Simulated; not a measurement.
# Zn2SeS: the cell at several levels of theory, part 2 of 2

The system is Zn2SeS as one 4-atom ordering (R-3m) on the rocksalt lattice, a generated structure that needn't be the ground state.

Plane waves.

## 3. Relaxation with r2SCAN

Start: the result of step 2.

File input.yaml:

```yaml
crystal:
  lattice:
    - [1.8474535748, 1.0666278187, 6.0752122014]
    - [-1.8474535748, 1.0666278187, 6.0752122014]
    - [0.0, -2.1332556374, 6.0752122014]
  atoms:
    - { symbol: S, position: [1.0, 0.0, 0.0] }
    - { symbol: Se, position: [0.5, 0.5, 0.5] }
    - { symbol: Zn, position: [0.2540337729, 0.2540337729, 0.2540337729] }
    - { symbol: Zn, position: [0.7459662271, 0.7459662271, 0.7459662271] }
kpoints:
  mp_grid: { grid: [8, 8, 8] }
hamiltonian:
  xc: r2scan
scf:
  occupations: { method: fermi_dirac, width: 0.02 }
relax:
  f_tol: 0.005
  cell: {}
```

Launch:

```console
$ dft run input.yaml --threads 2 --pin off --max-ram 2211MiB --backend cpu --events-out ev --progress --plain --runs-dir out
```

What it wrote:

```text
Warning: RAYON_NUM_THREADS=2 ignored (pool sized by the plan → 2); use --threads N
basis.fft_grid_basis auto: the FFT boxes are laid along the combinations [[1, 0, -1], [0, 1, -1], [0, 0, 1]] of the cell's own vectors, 3.695, 3.695 and 6.439 Å long. The dense box has 27×27×48 points. Along the cell's own vectors, as sized, it would have 48×48×48, 3.16 times as many. Of the 12 symmetry operations that the crystal satisfies within crystal.symmetry.tolerance (time reversal apart; of a slab, those that keep its plane) the dense box along the cell's own vectors carries 12, and the one as laid loses 8 of those. basis.fft_grid_basis: typed keeps the cell's own vectors: state it where this run's energies or levels are differenced outside the engine with another run's, or held beside a run that keeps those vectors.
Engine: dft, x86_64-unknown-linux-gnu
Pseudopotentials: kind: paw
Pseudopotential: S, paw, valence charge 6, recommended cutoff 500 eV (meta_gga), S.paw
Pseudopotential: Se, paw, valence charge 16, recommended cutoff 500 eV (meta_gga), Se.paw
Pseudopotential: Zn, paw, valence charge 12, recommended cutoff 500 eV (meta_gga), Zn.paw
Functional definition: r2SCAN
  parameter k0 = 0.174
  parameter k1 = 0.065
  parameter a1 = 4.9479
  exchange = r2scan_x(k0 = k0, k1 = k1, a1 = a1)
  correlation = r2scan_c
Crystal: 4 atoms, lattice volume = 71.829 Å³
Basis set: ecut = 500 eV, 1829 PW (Γ), FFT grids on a1−a3, a2−a3, a3, exchange–correlation on 108×108×192 points (64 copies of the dense FFT grid, shifted against one another)
Bands: 28, of which v1, the nominal top of the filled ones, is band 23 counted from 1 (22 counted from 0)
Symmetry: 12 space group operations
Space group: R-3m (ITA 166), of the structure as read, at distance tolerance 4.2e-5 Å
k-points: 65 of 512
Non-local potential: S, projectors of the file, l = 0: 2, l = 1: 2, l = 2: 2
Non-local potential: Se, projectors of the file, l = 0: 2, l = 1: 2, l = 2: 3, l = 3: 1
Non-local potential: Zn, projectors of the file, l = 0: 2, l = 1: 2, l = 2: 3, l = 3: 1
PAW form: soft (Blöchl's): semilocal exchange-correlation on the pseudo side does not see the compensation charge
PAW frozen core: S, regenerated for the run's functional (the file was generated under x = pbe(κ = 0.804, μ = 0.2195149727645171), c = pbe(β = 0.06672455060314922))
PAW frozen core: Se, regenerated for the run's functional (the file was generated under x = pbe(κ = 0.804, μ = 0.2195149727645171), c = pbe(β = 0.06672455060314922))
PAW frozen core: Zn, regenerated for the run's functional (the file was generated under x = pbe(κ = 0.804, μ = 0.2195149727645171), c = pbe(β = 0.06672455060314922))
PAW one-centre angular grid: S, 302 points (default); XC on 160 Gauss nodes
PAW one-centre angular grid: Se, 590 points (default); XC on 160 Gauss nodes
PAW one-centre angular grid: Zn, 590 points (default); XC on 261 of its mesh's 2673 points in the sphere
Initial density: superposition of atomic densities (neutral atoms: chi_scale 0, normalization atom), corrected by the library's trained network
Initial wavefunctions: pseudopotential atomic-orbital guess
Functional: x = r2scan, c = r2scan; τ floored in thin density (d = 2e-4 eV/Å³)
SCF iter   1: F=—  HF=-13037.623874 eV  |F-HF|=—  |Δ(HF+E_count)|=         —  Δρ=1.79e-2  dr2=1.17e-1  dr2_τ=9.69e-3  ethr=1.77e-3  ⟨swp⟩=6.0  Hψ=8644  notcnv=0
preconditioner: auto → Kerker (q_TF=auto, 2.533 Å⁻¹)  [metal: Δε(μ)=0.012 eV  Ē_g=11.550 eV  σ=0.020 eV  W_gap=0.14  n_scr=22 (ndim 8)  ℏωp=26.3 eV  f_vac=0.000  D(μ)=1.10/eV (n_scr^D=2)]
SCF iter   2: F=—  HF=-13037.626440 eV  |F-HF|=—  |Δ(HF+E_count)|=   2.57e-3  Δρ=4.97e-3  dr2=1.79e-2  dr2_τ=5.24e-4  ethr=2.54e-4  ⟨swp⟩=2.0  Hψ=3647  notcnv=0  defer=61
SCF iter   3: F=—  HF=-13037.624530 eV  |F-HF|=—  |Δ(HF+E_count)|=   1.91e-3  Δρ=4.59e-3  dr2=1.07e-2  dr2_τ=4.74e-5  ethr=3.90e-5  ⟨swp⟩=2.0  Hψ=3064  notcnv=0  defer=61
SCF iter   4: F=—  HF=-13037.622974 eV  |F-HF|=—  |Δ(HF+E_count)|=   1.56e-3  Δρ=7.80e-4  dr2=6.08e-4  dr2_τ=8.68e-6  ethr=2.33e-5  ⟨swp⟩=2.5  Hψ=2995  notcnv=0  defer=61
SCF iter   5: F=—  HF=-13037.623063 eV  |F-HF|=—  |Δ(HF+E_count)|=   8.87e-5  Δρ=3.71e-4  dr2=1.84e-4  dr2_τ=2.63e-6  ethr=1.32e-6  ⟨swp⟩=2.0  Hψ=3412  notcnv=0  defer=61
SCF iter   6: F=—  HF=-13037.623030 eV  |F-HF|=—  |Δ(HF+E_count)|=   3.25e-5  Δρ=1.25e-4  dr2=3.78e-5  dr2_τ=1.92e-7  ethr=4.00e-7  ⟨swp⟩=2.0  Hψ=3245  notcnv=0  defer=61
SCF iter   7: F=—  HF=-13037.623031 eV  |F-HF|=—  |Δ(HF+E_count)|=   3.35e-7  Δρ=7.27e-5  dr2=8.44e-6  dr2_τ=6.83e-8  ethr=8.22e-8  ⟨swp⟩=2.0  Hψ=2781  notcnv=0  defer=61
SCF iter   8: F=—  HF=-13037.623030 eV  |F-HF|=—  |Δ(HF+E_count)|=   1.09e-6  Δρ=1.98e-5  dr2=8.42e-7  dr2_τ=4.43e-8  ethr=1.83e-8  ⟨swp⟩=2.1  Hψ=2867  notcnv=0  defer=61
SCF iter   9: F=-13037.623030 eV  HF=-13037.623030 eV  |F-HF|=4.82e-9  |Δ(HF+E_count)|=   2.61e-8  Δρ=5.73e-6  dr2=2.68e-8  dr2_τ=9.01e-10  ethr=2.17e-10  ⟨swp⟩=3.0  Hψ=7877  notcnv=0
SCF 1 converged in 9 iterations: F = -13037.623030 eV  dr2 = 2.68e-8
relax step   1: F+E_penalty+E_count = -13037.62302957 eV  Δ(F+E_penalty+E_count) = +0.000e0 eV  max|allowed force component| = 7.023e-2 eV/Å  Δτ_max = 0.0000 Å  P = -2.247 GPa  Ω = 71.829 Å³  (9 SCF iters, dr2 threshold 1.00e-7 eV, accepted)
Crystal: 4 atoms, lattice volume = 69.773 Å³
Basis set: ecut = 500 eV, 1779 PW (Γ), FFT grids on a1−a3, a2−a3, a3, exchange–correlation on 108×108×192 points (64 copies of the dense FFT grid, shifted against one another)
Initial density: handed on by an earlier stage of this run
Initial wavefunctions: those handed on with the density
iter 1 solved again at ethr=9.93e-6 eV; its pass at ethr=3.10e-3 eV (dr2=4.57e-3 eV) is discarded
SCF iter   1: F=—  HF=-13037.618158 eV  |F-HF|=—  |Δ(HF+E_count)|=         —  Δρ=2.74e-3  dr2=4.55e-3  dr2_τ=7.12e-3  ethr=9.93e-6  ⟨swp⟩=1.6  Hψ=9243  notcnv=0
preconditioner: auto → Kerker (q_TF=auto, 2.545 Å⁻¹)  [metal: Δε(μ)=0.008 eV  Ē_g=11.534 eV  σ=0.020 eV  W_gap=0.10  n_scr=22 (ndim 8)  ℏωp=26.7 eV  f_vac=0.000  D(μ)=1.00/eV (n_scr^D=2)]
SCF iter   2: F=—  HF=-13037.637223 eV  |F-HF|=—  |Δ(HF+E_count)|=   1.91e-2  Δρ=1.43e-3  dr2=1.01e-3  dr2_τ=3.84e-5  ethr=9.89e-6  ⟨swp⟩=2.2  Hψ=3333  notcnv=0
SCF iter   3: F=—  HF=-13037.637163 eV  |F-HF|=—  |Δ(HF+E_count)|=   5.98e-5  Δρ=6.39e-4  dr2=3.58e-4  dr2_τ=4.86e-6  ethr=2.19e-6  ⟨swp⟩=3.0  Hψ=3537  notcnv=0
SCF iter   4: F=—  HF=-13037.637184 eV  |F-HF|=—  |Δ(HF+E_count)|=   2.08e-5  Δρ=2.97e-4  dr2=1.01e-4  dr2_τ=7.01e-7  ethr=7.79e-7  ⟨swp⟩=2.0  Hψ=3152  notcnv=0
SCF iter   5: F=—  HF=-13037.637172 eV  |F-HF|=—  |Δ(HF+E_count)|=   1.18e-5  Δρ=1.30e-4  dr2=4.16e-5  dr2_τ=2.74e-7  ethr=2.19e-7  ⟨swp⟩=2.0  Hψ=2624  notcnv=0
SCF iter   6: F=—  HF=-13037.637164 eV  |F-HF|=—  |Δ(HF+E_count)|=   7.84e-6  Δρ=6.39e-5  dr2=9.68e-6  dr2_τ=9.20e-8  ethr=9.03e-8  ⟨swp⟩=2.0  Hψ=2876  notcnv=0
SCF iter   7: F=—  HF=-13037.637162 eV  |F-HF|=—  |Δ(HF+E_count)|=   2.56e-6  Δρ=4.07e-5  dr2=2.03e-6  dr2_τ=1.77e-8  ethr=2.11e-8  ⟨swp⟩=2.0  Hψ=3312  notcnv=0
SCF iter   8: F=-13037.637162 eV  HF=-13037.637162 eV  |F-HF|=5.30e-8  |Δ(HF+E_count)|=   3.84e-8  Δρ=1.09e-5  dr2=1.83e-7  dr2_τ=2.39e-9  ethr=8.70e-10  ⟨swp⟩=3.0  Hψ=7536  notcnv=0
SCF 2 converged in 8 iterations: F = -13037.637162 eV  dr2 = 1.83e-7
relax step   2: F+E_penalty+E_count = -13037.63716174 eV  Δ(F+E_penalty+E_count) = -1.413e-2 eV  max|allowed force component| = 6.367e-2 eV/Å  Δτ_max = 0.0144 Å  P = +0.214 GPa  Ω = 69.773 Å³  energy of the carried Pulay correction = +4.559e-4 eV  (8 SCF iters, dr2 threshold 4.00e-7 eV, accepted)
Crystal: 4 atoms, lattice volume = 69.935 Å³
iter 1 solved again at ethr=1.16e-6 eV; its pass at ethr=3.10e-3 eV (dr2=5.34e-4 eV) is discarded
SCF iter   1: F=—  HF=-13037.636952 eV  |F-HF|=—  |Δ(HF+E_count)|=         —  Δρ=1.19e-3  dr2=5.31e-4  dr2_τ=8.26e-4  ethr=1.16e-6  ⟨swp⟩=2.1  Hψ=8509  notcnv=0
preconditioner: auto → Kerker (q_TF=auto, 2.544 Å⁻¹)  [metal: Δε(μ)=0.008 eV  Ē_g=11.509 eV  σ=0.020 eV  W_gap=0.10  n_scr=22 (ndim 8)  ℏωp=26.6 eV  f_vac=0.000  D(μ)=1.01/eV (n_scr^D=2)]
SCF iter   2: F=—  HF=-13037.637747 eV  |F-HF|=—  |Δ(HF+E_count)|=   7.95e-4  Δρ=5.96e-4  dr2=1.11e-4  dr2_τ=3.98e-6  ethr=1.15e-6  ⟨swp⟩=2.0  Hψ=3292  notcnv=0
SCF iter   3: F=—  HF=-13037.637742 eV  |F-HF|=—  |Δ(HF+E_count)|=   4.71e-6  Δρ=1.34e-4  dr2=2.36e-5  dr2_τ=5.52e-7  ethr=2.42e-7  ⟨swp⟩=2.6  Hψ=3393  notcnv=0
SCF iter   4: F=—  HF=-13037.637744 eV  |F-HF|=—  |Δ(HF+E_count)|=   1.80e-6  Δρ=5.67e-5  dr2=1.01e-5  dr2_τ=5.81e-8  ethr=5.12e-8  ⟨swp⟩=2.1  Hψ=3309  notcnv=0
SCF iter   5: F=—  HF=-13037.637742 eV  |F-HF|=—  |Δ(HF+E_count)|=   1.34e-6  Δρ=3.62e-5  dr2=3.73e-6  dr2_τ=2.08e-8  ethr=2.19e-8  ⟨swp⟩=2.0  Hψ=3312  notcnv=0
SCF iter   6: F=—  HF=-13037.637742 eV  |F-HF|=—  |Δ(HF+E_count)|=   7.10e-7  Δρ=2.45e-5  dr2=4.78e-7  dr2_τ=7.98e-9  ethr=8.12e-9  ⟨swp⟩=2.0  Hψ=2863  notcnv=0
SCF iter   7: F=-13037.637742 eV  HF=-13037.637742 eV  |F-HF|=6.45e-8  |Δ(HF+E_count)|=   1.86e-7  Δρ=1.23e-5  dr2=9.01e-8  dr2_τ=2.01e-9  ethr=7.55e-10  ⟨swp⟩=4.8  Hψ=6458  notcnv=0
SCF 3 converged in 7 iterations: F = -13037.637742 eV  dr2 = 9.01e-8
relax step   3: F+E_penalty+E_count = -13037.63774154 eV  Δ(F+E_penalty+E_count) = -5.798e-4 eV  max|allowed force component| = 5.080e-4 eV/Å  Δτ_max = 0.0070 Å  P = -0.004 GPa  Ω = 69.935 Å³  energy of the carried Pulay correction = +4.194e-4 eV  (7 SCF iters, dr2 threshold 3.47e-7 eV, accepted)
Crystal: 4 atoms, lattice volume = 69.938 Å³
iter 1 solved again at ethr=7.94e-9 eV; its pass at ethr=3.10e-3 eV (dr2=3.65e-6 eV) is discarded
SCF iter   1: F=—  HF=-13037.637738 eV  |F-HF|=—  |Δ(HF+E_count)|=         —  Δρ=8.93e-5  dr2=4.07e-6  dr2_τ=5.54e-6  ethr=7.94e-9  ⟨swp⟩=3.0  Hψ=8987  notcnv=0
preconditioner: auto → Kerker (q_TF=auto, 2.544 Å⁻¹)  [metal: Δε(μ)=0.009 eV  Ē_g=11.509 eV  σ=0.020 eV  W_gap=0.11  n_scr=22 (ndim 8)  ℏωp=26.6 eV  f_vac=0.000  D(μ)=1.01/eV (n_scr^D=2)]
SCF iter   2: F=—  HF=-13037.637748 eV  |F-HF|=—  |Δ(HF+E_count)|=   9.61e-6  Δρ=5.41e-5  dr2=2.12e-6  dr2_τ=1.99e-8  ethr=7.94e-9  ⟨swp⟩=2.0  Hψ=2992  notcnv=0
SCF iter   3: F=—  HF=-13037.637748 eV  |F-HF|=—  |Δ(HF+E_count)|=   1.01e-7  Δρ=2.01e-5  dr2=4.79e-7  dr2_τ=8.21e-9  ethr=4.60e-9  ⟨swp⟩=2.0  Hψ=2896  notcnv=0
SCF iter   4: F=—  HF=-13037.637748 eV  |F-HF|=—  |Δ(HF+E_count)|=   1.39e-8  Δρ=1.34e-5  dr2=1.40e-7  dr2_τ=2.16e-9  ethr=1.04e-9  ⟨swp⟩=2.0  Hψ=2907  notcnv=0
SCF iter   5: F=—  HF=-13037.637748 eV  |F-HF|=—  |Δ(HF+E_count)|=   2.12e-8  Δρ=5.14e-6  dr2=3.79e-8  dr2_τ=4.25e-10  ethr=3.03e-10  ⟨swp⟩=2.0  Hψ=2828  notcnv=0
SCF iter   6: F=-13037.637748 eV  HF=-13037.637748 eV  |F-HF|=4.96e-9  |Δ(HF+E_count)|=   1.67e-9  Δρ=1.45e-6  dr2=5.58e-9  dr2_τ=5.88e-11  ethr=2.42e-11  ⟨swp⟩=2.9  Hψ=7315  notcnv=0
SCF 4 converged in 6 iterations: F = -13037.637748 eV  dr2 = 5.58e-9
relax step   4: F+E_penalty+E_count = -13037.63774756 eV  Δ(F+E_penalty+E_count) = -6.025e-6 eV  max|allowed force component| = 2.893e-3 eV/Å  Δτ_max = 0.0003 Å  P = -0.008 GPa  Ω = 69.938 Å³  energy of the carried Pulay correction = +4.187e-4 eV  (6 SCF iters, dr2 threshold 1.11e-8 eV, accepted)
Initial wavefunctions: pseudopotential atomic-orbital guess (no wavefunctions were taken with the density)
iter 1 solved again at ethr=6.80e-8 eV; its pass at ethr=3.10e-3 eV (dr2=3.13e-5 eV) is discarded
SCF iter   1: F=—  HF=-13037.637375 eV  |F-HF|=—  |Δ(HF+E_count)|=         —  Δρ=2.99e-5  dr2=1.81e-7  dr2_τ=1.36e-7  ethr=6.80e-8  ⟨swp⟩=3.0  Hψ=13192  notcnv=0
SCF iter   2: F=—  HF=-13037.637376 eV  |F-HF|=—  |Δ(HF+E_count)|=   7.52e-7  Δρ=3.19e-5  dr2=3.28e-7  dr2_τ=1.20e-8  ethr=3.92e-10  ⟨swp⟩=2.0  Hψ=3017  notcnv=0
SCF iter   3: F=—  HF=-13037.637376 eV  |F-HF|=—  |Δ(HF+E_count)|=   2.70e-8  Δρ=7.06e-6  dr2=1.74e-8  dr2_τ=1.92e-9  ethr=3.92e-10  ⟨swp⟩=2.0  Hψ=2638  notcnv=0
SCF iter   4: F=—  HF=-13037.637376 eV  |F-HF|=—  |Δ(HF+E_count)|=   2.42e-8  Δρ=1.41e-6  dr2=1.67e-9  dr2_τ=3.25e-11  ethr=3.78e-11  ⟨swp⟩=2.0  Hψ=2848  notcnv=0
SCF iter   5: F=—  HF=-13037.637376 eV  |F-HF|=—  |Δ(HF+E_count)|=   3.64e-9  Δρ=5.60e-7  dr2=3.27e-10  dr2_τ=9.47e-12  ethr=3.62e-12  ⟨swp⟩=2.0  Hψ=3316  notcnv=0
SCF iter   6: F=—  HF=-13037.637376 eV  |F-HF|=—  |Δ(HF+E_count)|=  5.46e-11  Δρ=2.72e-7  dr2=1.82e-10  dr2_τ=2.59e-12  ethr=1.00e-12  ⟨swp⟩=2.0  Hψ=3316  notcnv=0
SCF iter   7: F=-13037.637376 eV  HF=-13037.637376 eV  |F-HF|=2.18e-11  |Δ(HF+E_count)|=  1.82e-11  Δρ=1.35e-7  dr2=3.41e-11  dr2_τ=2.43e-13  ethr=1.00e-12  ⟨swp⟩=3.1  Hψ=6886  notcnv=0
SCF 5 converged in 7 iterations: F = -13037.637376 eV  dr2 = 3.41e-11
relax step   5: F+E_penalty+E_count = -13037.63737617 eV  Δ(F+E_penalty+E_count) = +3.714e-4 eV  max|allowed force component| = 2.927e-3 eV/Å  Δτ_max = 0.0000 Å  P = -0.014 GPa  Ω = 69.938 Å³  stress off target by 3.24e-2 GPa  SCF on the basis re-selected at this cell (its energy is not comparable with the rows above)  (7 SCF iters)
basis re-selected at this cell: Δ(F+E_penalty+E_count) = +3.714e-4 eV, ΔP = -0.007 GPa vs the last step (what re-selecting the basis moved, of the pressure what is left beyond the Pulay correction that the steps carried, after the strain that the cell walked since its last selection, with what the two solves' SCF thresholds leave and, on support functions, any second-order correction that the steps lacked; it is no measure of the basis error at this ecutwfc). This SCF's stress stands 3.24e-2 GPa from its target on what of the cell is left free (relax.cell.stress_tol is 5.00e-2 GPa) and its largest allowed force component is 2.93e-3 eV/Å (relax.f_tol is 5.00e-3 eV/Å): within both
SCF converged after 7 iterations
Free energy (F): -13037.637376 eV
Harris-Foulkes:  -13037.637376 eV  (|F-HF|=2.18e-11)
Internal energy: -13037.636105 eV  (E = F + TS)
E sigma→0 (E₀):  -13037.636740 eV
Entropy (-TS):   -0.001272 eV (-0.318 meV/atom)
Fermi energy:    9.048815 eV
--- Per-component energies (eV) ---
  E_band       = -285.946680
  E_kinetic    = 487.833721
  E_local      = -5850.819729  (includes V_loc(G=0)·N_el)
  E_nonlocal   = 674.293475
  E_hartree    = 2661.237248
  E_xc         = -437.211262
  E_vxc        = -305.623423  (∫ρ·V_xc dr)
  E_paw        = -6240.392995  (= ΣΔE_a)
  E_vpaw       = -628.840843  (= ΣTr[D̂ρ^β])
  E_aug_tail   = -0.000311  (compensation charges beyond the density's cutoff)
  E_vtau       = 14.735904  (kinetic-family band-sum trace: ∫τ·v_τ [+ j·A + Jᵃ·Aᵃ] dr)
  E_ewald      = -4330.336478
  E_core_change = -2.239774  (= ΣΔE_core)
  E_smearing   = -0.001272  (= −TS)
  E_closure    = -0.000000  (closes the sum)
  Σ components = -13037.637376   (vs F -13037.637376, Δ=0.00e0)
--- Forces (eV/Å), atoms counted from 1 ---
  atom   1  S     -0.00000000     0.00000000    -0.00000000
  atom   2  Se    -0.00000000    -0.00000000    -0.00000000
  atom   3  Zn    -0.00000000     0.00000000    -0.00292723
  atom   4  Zn    -0.00000000    -0.00000000     0.00292723
  max |Σ_I F_I| component: 1.73e-18 eV/Å
--- Stress (GPa, compression-positive) ---
       -0.032421       0.000000       0.000000
        0.000000      -0.032421      -0.000000
       -0.000000      -0.000000       0.021423
  P = ⅓ Tr σ = -0.0145 GPa (-0.145 kbar)
--- Relaxed structure (4 steps of the walk, 4 accepted, 1 SCFs on fresh bases) ---
  F+E_penalty+E_count = -13037.63737617 eV   max|allowed force component| = 2.927e-3 eV/Å   (the final SCF, on the basis selected at the relaxed cell)
  cell:  # Å, volume = 69.9380 Å³
    - [1.8332407753185298, 1.0584220551195518, 6.007360974221129]
    - [-1.8332407753185298, 1.0584220551195518, 6.007360974221129]
    - [2.5217644216019176e-33, -2.1168441102391036, 6.007360974221129]
  atoms:
    - { symbol: S, position: [1.0000000000000002, 1.1102230246251565e-16, 5.551115123125783e-17] }
    - { symbol: Se, position: [0.5000000000000001, 0.5000000000000001, 0.5000000000000001] }
    - { symbol: Zn, position: [0.25364658962086295, 0.25364658962086295, 0.25364658962086295] }
    - { symbol: Zn, position: [0.7463534103791373, 0.7463534103791373, 0.7463534103791373] }
```

It took 1.9 min on 2 threads of Intel Xeon at 2.50GHz (Skylake/Cascade Lake), shared host; peak memory 0.65 GiB.

The steps:

| step | energy change (meV/atom) | largest force (eV/Å) | pressure (GPa) | volume (Å³/atom) |
| --- | --- | --- | --- | --- |
| 1 | 0.0 | 0.0702 | -2.25 | 17.957 |
| 2 | -3.5 | 0.0637 | 0.21 | 17.443 |
| 3 | -3.7 | 0.0005 | 0.00 | 17.484 |
| 4 | -3.7 | 0.0029 | -0.01 | 17.485 |
| 5 | -3.6 | 0.0029 | -0.01 | 17.485 |

Step 5 solves the same cell on a plane-wave basis chosen anew, so the energy can jump there without a move.

The table lists every geometry solved, with passes on a fresh basis, whose energies don't compare exactly with the rows above.

|  | before | after | change |
| --- | --- | --- | --- |
| a (Å) | 3.695 | 3.666 | -0.77 % |
| c (Å) | 18.226 | 18.022 | -1.12 % |
| volume (Å³/atom) | 17.957 | 17.485 | -2.63 % |
| shortest distance (Å) | 2.577 | 2.558 | -0.73 % |
| space group | R-3m | R-3m | same |

## 4. All levels compared

The summary covers parts 1 to 2.

| level | a (Å) | c (Å) | volume (Å³/atom) | space group | SCF geometries |
| --- | --- | --- | --- | --- | --- |
| PBE | 3.695 | 18.226 | 17.957 | R-3m | 9 |
| r2SCAN | 3.666 | 18.022 | 17.485 | R-3m | 5 |

**Reading.** From the start to the first minimum the volume moved by +26.5 %. r2SCAN gives the smallest cell and PBE the largest; they differ by 2.7 % in volume, a mean of 0.9 % in length.
